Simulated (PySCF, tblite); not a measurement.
**C₅H₉FGe₂: geometry, infrared bands and NMR shifts**

Wanted: the infrared bands and NMR shifts of C₅H₉FGe₂ (`CC#C[C@]1(F)[CH2][GeH2][GeH2]1`), by calculation.

Computed with tblite 0.8.0 and PySCF 2.14.0, with density-fitted response routines of our own, on a single molecule in the gas phase. Atoms count from 0, in the outputs and in this text.

## 1. Starting geometry

17 atoms, charge 0, multiplicity 1; geometry from: force field or distance geometry start.

Bonds of the start (Å): C0–C1 1.50, C1–C2 1.19, C2–C3 1.48, C3–F4 1.37, C3–C5 1.53, C5–Ge6 1.93, Ge6–Ge7 2.40, Ge7–C3 1.90, C0–H8 1.12, C0–H9 1.11, C0–H10 1.09, C5–H11 1.11, C5–H12 1.11, Ge6–H13 1.53, Ge6–H14 1.55, Ge7–H15 1.54, Ge7–H16 1.53.

## 2. Geometry optimisation with GFN2-xTB

Job settings and geometry (Å):

```
{"job": {"kind": "relax", "xc": "GFN2-xTB", "basis": "xTB"}, "charge": 0, "multiplicity": 1}
C      3.610000     0.047800    -0.391500
C      2.116800     0.164800    -0.340900
C      0.928400     0.238600    -0.275500
C     -0.539600     0.373400    -0.217200
F     -0.951700     1.464100    -0.934600
C     -1.072800     0.389600     1.218700
Ge    -2.851600     0.316000     0.475800
Ge    -1.418300    -1.256300    -0.644900
H      4.049400     1.066000    -0.562200
H      3.982600    -0.258800     0.604500
H      3.806000    -0.639200    -1.211000
H     -0.723800    -0.524900     1.748900
H     -0.758300     1.349200     1.684500
H     -3.918800    -0.294000     1.385900
H     -3.256800     1.558000    -0.356000
H     -1.883900    -1.479200    -2.092700
H     -1.124500    -2.503100     0.197400
```

The run is started by

```bash
$ OMP_NUM_THREADS=1 python probes_run.py task.json out
```

This one command runs all jobs of the session in turn.

What it wrote:

```text
step      E/eV     max force
  0    -645.81054    4.260
  1    -646.21686    5.727
  2    -646.47144    5.068
  3    -646.69896    0.982
  4    -646.80630    0.797
  5    -646.91382    0.998
  6    -646.97290    0.779
  7    -647.04286    0.509
  8    -647.08661    0.523
  9    -647.12340    0.435
 10    -647.14635    0.356
 11    -647.16141    0.307
 12    -647.17172    0.280
 13    -647.18171    0.243
 14    -647.19263    0.355
 15    -647.20288    0.314
 16    -647.21006    0.167
 17    -647.21479    0.176
 18    -647.21918    0.186
 19    -647.22423    0.179
 20    -647.22895    0.152
 21    -647.23244    0.131
 22    -647.23521    0.135
 23    -647.23855    0.145
 24    -647.24348    0.208
 25    -647.24977    0.227
 26    -647.25568    0.177
 27    -647.25966    0.176
 28    -647.26209    0.177
 29    -647.26401    0.117
 30    -647.26582    0.113
 31    -647.26759    0.106
 32    -647.26951    0.148
 33    -647.27163    0.133
 34    -647.27362    0.108
 35    -647.27519    0.100
 36    -647.27646    0.108
 37    -647.27760    0.099
 38    -647.27868    0.073
 39    -647.27964    0.071
 40    -647.28045    0.076
 41    -647.28120    0.085
 42    -647.28189    0.080
 43    -647.28243    0.052
 44    -647.28278    0.053
 45    -647.28309    0.044
 46    -647.28350    0.066
 47    -647.28403    0.084
 48    -647.28455    0.072
 49    -647.28498    0.060
 50    -647.28539    0.074
 51    -647.28594    0.080
 52    -647.28664    0.082
 53    -647.28733    0.077
 54    -647.28783    0.051
 55    -647.28820    0.056
 56    -647.28861    0.055
 57    -647.28909    0.061
 58    -647.28954    0.048
 59    -647.28988    0.049
 60    -647.29016    0.050
 61    -647.29055    0.064
 62    -647.29111    0.072
 63    -647.29178    0.066
 64    -647.29234    0.051
 65    -647.29270    0.054
 66    -647.29300    0.047
 67    -647.29332    0.045
 68    -647.29365    0.045
 69    -647.29395    0.048
 70    -647.29421    0.041
 71    -647.29445    0.031
 72    -647.29469    0.033
 73    -647.29498    0.035
 74    -647.29528    0.038
 75    -647.29554    0.039
 76    -647.29575    0.035
 77    -647.29595    0.034
 78    -647.29617    0.043
 79    -647.29638    0.034
 80    -647.29653    0.023
 81    -647.29663    0.026
 82    -647.29673    0.030
 83    -647.29687    0.037
 84    -647.29703    0.035
 85    -647.29721    0.027
 86    -647.29736    0.024
 87    -647.29749    0.030
 88    -647.29761    0.030
 89    -647.29769    0.021
 90    -647.29773    0.016
 91    -647.29776    0.013
 92    -647.29779    0.016
 93    -647.29782    0.015
 94    -647.29784    0.011
 95    -647.29787    0.011
 96    -647.29789    0.012
 97    -647.29791    0.013
 98    -647.29792    0.008
```

Relaxation path: (not every step is listed)

```
step  energy from step 0 (eV)  largest force (eV/Å)
   0                   0.0000                4.2600
   1                  -0.4063                5.7268
   2                  -0.6609                5.0682
   3                  -0.8884                0.9825
   4                  -0.9958                0.7972
   5                  -1.1033                0.9985
   6                  -1.1624                0.7793
   7                  -1.2323                0.5089
   8                  -1.2761                0.5225
  16                  -1.3995                0.1668
  24                  -1.4329                0.2077
  32                  -1.4590                0.1477
  40                  -1.4699                0.0760
  48                  -1.4740                0.0722
  56                  -1.4781                0.0547
  64                  -1.4818                0.0511
  72                  -1.4841                0.0332
  80                  -1.4860                0.0232
  88                  -1.4871                0.0300
  93                  -1.4873                0.0150
  94                  -1.4873                0.0108
  95                  -1.4873                0.0106
  96                  -1.4874                0.0124
  97                  -1.4874                0.0127
  98                  -1.4874                0.0081
```

Close pairs (by a distance rule), those that changed most:

```
   bond  before (Å)  after (Å)  change (Å)
 C3–Ge7       1.900      2.039      +0.139
 C5–Ge6       1.929      2.000      +0.071
  C3–F4       1.369      1.428      +0.059
  C0–C1       1.499      1.445      -0.054
  C2–C3       1.475      1.431      -0.044
Ge6–H14       1.549      1.511      -0.038
  C0–H8       1.122      1.090      -0.032
 C5–H12       1.112      1.089      -0.023
```

The end geometry stands in the next job.

## 3. Harmonic vibrations with GFN2-xTB

Job settings and geometry (Å):

```
{"job": {"kind": "ir", "xc": "GFN2-xTB", "basis": "xTB"}, "charge": 0, "multiplicity": 1}
C      3.641476    -0.012350    -0.249881
C      2.201100     0.102936    -0.268616
C      1.002552     0.183378    -0.271223
C     -0.425598     0.272517    -0.275811
F     -0.844353     1.252113    -1.226270
C     -1.048687     0.693726     1.059166
Ge    -2.933437     0.126343     0.704864
Ge    -1.673552    -1.237324    -0.842151
H      4.095130     0.959025    -0.444847
H      3.971344    -0.366000     0.726721
H      3.972250    -0.716885    -1.012597
H     -0.606734     0.101921     1.863235
H     -0.856090     1.745025     1.269572
H     -3.693261    -0.410321     1.906956
H     -3.798017     1.227775     0.137101
H     -1.812606    -1.282275    -2.352332
H     -1.198516    -2.627573    -0.434874
```

What it wrote:

```text
mode    cm-1     km/mol
  1     -40.3      0.02
  2      45.8      0.57
  3      64.5      0.63
  4     104.4      0.92
  5     185.0      3.04
  6     235.3      2.02
  7     241.4      2.72
  8     248.9      2.03
  9     272.5      9.31
 10     284.5     10.95
 11     308.9      1.69
 12     332.6      2.64
 13     366.1      2.25
 14     415.5    427.18
 15     456.7     17.55
 16     501.6     12.35
 17     531.0     13.90
 18     535.3     10.28
 19     595.9     37.27
 20     628.4    285.54
 21     750.4     61.63
 22     783.4    383.05
 23     813.9    201.34
 24     842.2     81.38
 25     885.7     41.46
 26    1008.3     21.51
 27    1023.0      6.58
 28    1030.8      2.20
 29    1099.1     12.74
 30    1157.8     11.15
 31    1264.8     11.41
 32    1388.9      2.15
 33    1437.7      3.75
 34    1452.5      5.36
 35    1454.9      5.80
 36    1775.5    281.10
 37    1824.7    475.74
 38    1892.8    398.54
 39    1933.0    770.46
 40    2384.5     24.26
 41    2960.1     30.86
 42    2987.0     21.87
 43    3002.2     22.42
 44    3003.7     21.27
 45    3011.2     32.16
```

The strongest bands and the atoms that carry them (share of the mass-weighted mode):

```
cm⁻¹  km/mol                                   atoms
 416   427.2  H16 30 %, H14 21 %, H15 20 %, H13 20 %
 628   285.5   C5 24 %, H13 19 %, H16 17 %, H14 12 %
 783   383.1             H16 34 %, H15 34 %, C3 13 %
 814   201.3                      H14 47 %, H13 42 %
1776   281.1                      H16 61 %, H15 27 %
1825   475.7                      H13 72 %, H14 16 %
1893   398.5                      H15 68 %, H16 26 %
1933   770.5                      H14 74 %, H13 19 %
```

## 4. Shielding tensors: PBE0/pcSseg-1

Same as in step 3 but for these lines:

```diff
@@ -1,2 +1,2 @@
-{"job": {"kind": "ir", "xc": "GFN2-xTB", "basis": "xTB"}, "charge": 0, "multiplicity": 1}
+{"job": {"kind": "nmr", "xc": "PBE0", "basis": "pcSseg-1"}, "charge": 0, "multiplicity": 1}
 C      3.641476    -0.012350    -0.249881
```

Level: GIAO PBE0/pcSseg-1 NMR shielding, non-relativistic, gas phase.

What it wrote:

```text
coarse grid: 68280 points
cycle   1  E = -4448.2422671331  dE = -3.675e-01  |g| = 1.289e+00  |ddm| = 4.475e+00
cycle   2  E = -4448.1704329493  dE =  7.183e-02  |g| = 1.380e+00  |ddm| = 1.745e+00
cycle   3  E = -4448.3735805554  dE = -2.031e-01  |g| = 1.988e-01  |ddm| = 1.160e+00
cycle   4  E = -4448.3787939169  dE = -5.213e-03  |g| = 8.163e-02  |ddm| = 2.291e-01
cycle   5  E = -4448.3796724215  dE = -8.785e-04  |g| = 1.906e-02  |ddm| = 9.006e-02
cycle   6  E = -4448.3797447189  dE = -7.230e-05  |g| = 8.473e-03  |ddm| = 2.441e-02
cycle   7  E = -4448.3797613952  dE = -1.668e-05  |g| = 2.161e-03  |ddm| = 9.714e-03
cycle   8  E = -4448.3797625486  dE = -1.153e-06  |g| = 4.462e-04  |ddm| = 2.540e-03
final grid: 142072 points
cycle   9  E = -4448.3797318085  dE = -4.789e-09  |g| = 5.817e-04  |ddm| = 3.645e-03
cycle  10  E = -4448.3797317344  dE =  7.417e-08  |g| = 7.912e-04  |ddm| = 1.789e-03
cycle  11  E = -4448.3797318948  dE = -1.604e-07  |g| = 4.012e-05  |ddm| = 1.003e-03
cycle  12  E = -4448.3797318951  dE = -3.474e-10  |g| = 1.254e-05  |ddm| = 5.831e-05
converged SCF energy = -4448.3797318951

GIAO shielding tensors (ppm)
atom      isotropic    diamagn.    paramagn.     s11        s22        s33       span
  0 C      181.621     254.673     -73.052    174.313    174.777    195.774     21.460
  1 C       89.280     269.111    -179.831     16.542     35.483    215.814    199.272
  2 C      101.558     247.451    -145.893      3.164     13.019    288.491    285.327
  3 C       83.794     248.920    -165.125     55.448     72.918    123.017     67.570
  4 F      337.717     480.630    -142.913    294.431    354.187    364.533     70.101
  5 C      148.000     248.872    -100.871    122.805    139.831    181.366     58.561
  6 Ge    1508.928    2756.795   -1247.867   1410.423   1479.803   1636.558    226.135
  7 Ge    1447.108    2756.679   -1309.572   1300.427   1417.643   1623.253    322.825
  8 H       29.604      28.051       1.553     24.289     27.821     36.701     12.412
  9 H       29.627      29.846      -0.220     24.439     28.100     36.341     11.902
 10 H       29.592      28.838       0.754     24.235     28.052     36.489     12.254
 11 H       29.417      30.419      -1.002     25.235     28.732     34.285      9.050
 12 H       29.266      30.434      -1.168     24.372     27.664     35.763     11.392
 13 H       26.990      28.435      -1.446     20.764     21.092     39.113     18.349
 14 H       26.933      29.278      -2.345     20.535     22.308     37.956     17.421
 15 H       26.612      29.407      -2.795     20.410     21.709     37.717     17.308
 16 H       26.510      29.066      -2.556     20.701     21.847     36.983     16.282
```

It took 63 s on 1 thread of Arm Neoverse V1, shared host; peak memory 1 GiB.

Shifts follow as δ = σ(reference) − σ, with reference shieldings (ppm) from runs at the same level and on the same kind of geometry: ¹H TMS 31.72, ¹³C TMS 186.9, ¹⁹F CFCl3 170.9, ⁷³Ge GeMe4 1331. The references are single molecules in the gas phase, so shifts against H2O, NH3, PH3, H3PO4 or CFCl3 are not on the usual liquid scales and can be off by tens of ppm. Atoms listed in one row are averaged.

```
      atoms                                                    environment  σ (ppm)  δ (ppm)
         C3    propargylic fully substituted sp3 carbon bonded to F and Ge     83.8    103.1
         C1                                                  alkyne carbon     89.3     97.6
         C2                                                  alkyne carbon    101.6     85.4
         C5                                           sp3 CH2 bonded to Ge    148.0     38.9
         C0                                      propargylic methyl carbon    181.6      5.3
        H16  hydrogen on a germanium bonded to C, Ge, in a 4-membered ring    26.51     5.21
        H15  hydrogen on a germanium bonded to C, Ge, in a 4-membered ring    26.61     5.11
        H14  hydrogen on a germanium bonded to C, Ge, in a 4-membered ring    26.93     4.78
        H13  hydrogen on a germanium bonded to C, Ge, in a 4-membered ring    26.99     4.73
        H12                            hydrogen on an sp3 CH2 bonded to Ge    29.27     2.45
        H11                            hydrogen on an sp3 CH2 bonded to Ge    29.42     2.30
H8, H9, H10                        hydrogen on a propargylic methyl carbon    29.61     2.11
         F4                                      fluorine on an sp3 carbon    337.7   -166.8
        Ge7           germanium bonded to C, Ge, 2 H, in a 4-membered ring     1447     -116
        Ge6           germanium bonded to C, Ge, 2 H, in a 4-membered ring     1509     -178
```

Charges from the same density, by scheme (e):

```
atoms  Mulliken    IAO  Hirshfeld  ESP fit
   C0     -0.19  -0.44      -0.09    -0.59
   C1     -0.32  -0.03      -0.04     0.31
   C2      0.32  -0.09      -0.09    -0.58
   C3     -0.38   0.09       0.03     0.59
   F4     -0.33  -0.34      -0.12    -0.27
   C5     -0.33  -0.49      -0.16    -0.39
  Ge6      0.18   0.37       0.24     0.15
  Ge7      0.28   0.36       0.23     0.00
```

Mayer bond orders: C0–C1 1.25, C1–C2 2.36, C2–C3 0.92, C3–F4 0.78, C3–C5 0.97, C5–Ge6 0.90, Ge6–Ge7 0.89, Ge7–C3 0.81.

Ring of atoms C3, C5, Ge6, Ge7: NICS(0) 0.3, NICS(1) -1.4, NICS(1)zz 5.3 ppm (means of both faces).

Orbitals, density, ELF and potential are computed afterwards from the orbital file.

Frontier orbitals at PBE0/pcSseg-1, with the share of their density that lies nearest to each atom:

```
orbital  energy (eV)                                       lies on
   HOMO        -6.92                     C1 27 %; C2 20 %; C3 14 %
   LUMO        -0.28  Ge7 25 %; Ge6 19 %; H15, H16 about 14 % each
```

ELF in a plane through or near 7 of the atoms.

Ten even steps from '0' (0.00) to '9' (1.00):
```
0000000000000000000000000000
0000000000000000000000000000
0000000000000000110000000000
0000000000000003674100000000
0000000000000015887200000000
0000000000000015666310000000
0000686000100021341442000000
0003999303541152451775100000
0003999556875588426864100000
0000472664612826523122210000
0000463566621838631561410000
0001687466876367384232410000
0000353114541035277423200000
0000000001100069962210000000
0000000000000069940000000000
0000000000000015400000000000
0000000000000000000000000000
0000000000000000000000000000
0000000000000000000000000000
0000000000000000000000000000
```
The map spans 13.4 Å across and 10.7 Å up, centred on the molecule. Atoms in the plane (x, y in Å): C0 (-3.6, -0.1), C1 (-2.2, 0.0), C2 (-1.0, 0.0), C5 (1.2, -1.1), Ge6 (3.0, -0.4), Ge7 (1.6, 1.6), H10 (-4.1, 0.9).

log10 of the density (e/Å³) in the same plane.

Ten even steps from '0' (-4.0) to '9' (1.4):
```
0000000000000000000000000000
0000000000000001111000000000
0000000000000122332210000000
0000000000001234444321000000
0000000000001335555432100000
0000122111122346666543210000
0012344333333456887644320000
0023566545555567997654321000
0024677666666677776665432100
0124678779888777666776543200
0124678779888777767997543200
0024567666766667777886543200
0023455555555567876665543200
0012333333333457765444332100
0000111112222356654333221000
0000000000001234432211100000
0000000000000122221100000000
0000000000000000000000000000
0000000000000000000000000000
0000000000000000000000000000
```
The map spans 13.4 Å across and 10.7 Å up, centred on the molecule. Atoms in the plane (x, y in Å): C0 (-3.6, -0.1), C1 (-2.2, 0.0), C2 (-1.0, 0.0), C5 (1.2, -1.1), Ge6 (3.0, -0.4), Ge7 (1.6, 1.6), H10 (-4.1, 0.9).

On the surface of density 0.002 e/bohr³ the electrostatic potential runs from -1.27 V near F4 to 1.01 V near Ge7.

## 5. Outcome

| quantity | value |
| --- | --- |
| strongest single infrared mode (GFN2-xTB) | 1933 cm⁻¹, 770 km/mol |
| zero-point energy (GFN2-xTB) | 67.9 kcal/mol |
| ¹³C shifts against TMS (PBE0/pcSseg-1) | 103.1, 97.6, 85.4, 38.9, 5.3 ppm |
| ¹H shifts against TMS (PBE0/pcSseg-1, means over atoms taken as alike) | 5.21, 5.11, 4.78, 4.73, 2.45, 2.30, 2.11 ppm |
| ¹⁹F shifts against CFCl3 (PBE0/pcSseg-1) | -166.8 ppm |
| ⁷³Ge shifts against GeMe4 (PBE0/pcSseg-1) | -116, -178 ppm |
| surface potential, least and greatest | -1.27 V and 1.01 V |

Over 98 steps the energy fell by 1.487 eV; of the close pairs, C3–Ge7 changed most, 1.900 to 2.039 Å. The lowest mode is imaginary (40i cm⁻¹), so the xTB geometry is not a minimum. The strongest single mode, at 1933 cm⁻¹, moves mainly H14. Unscaled tight-binding wavenumbers are off by several per cent, some by more. Its intensities can rank the bands wrongly. The most deshielded carbon is C3 (propargylic fully substituted sp3 carbon bonded to F and Ge), at 103.1 ppm: pulled downfield by the heteroatom. At PBE0/pcSseg-1: The largest span, 323 ppm, is at Ge7, where the paramagnetic term is -1310 ppm. Spin-orbit coupling is left out, which matters for shieldings and couplings at and beside the heavy atoms.
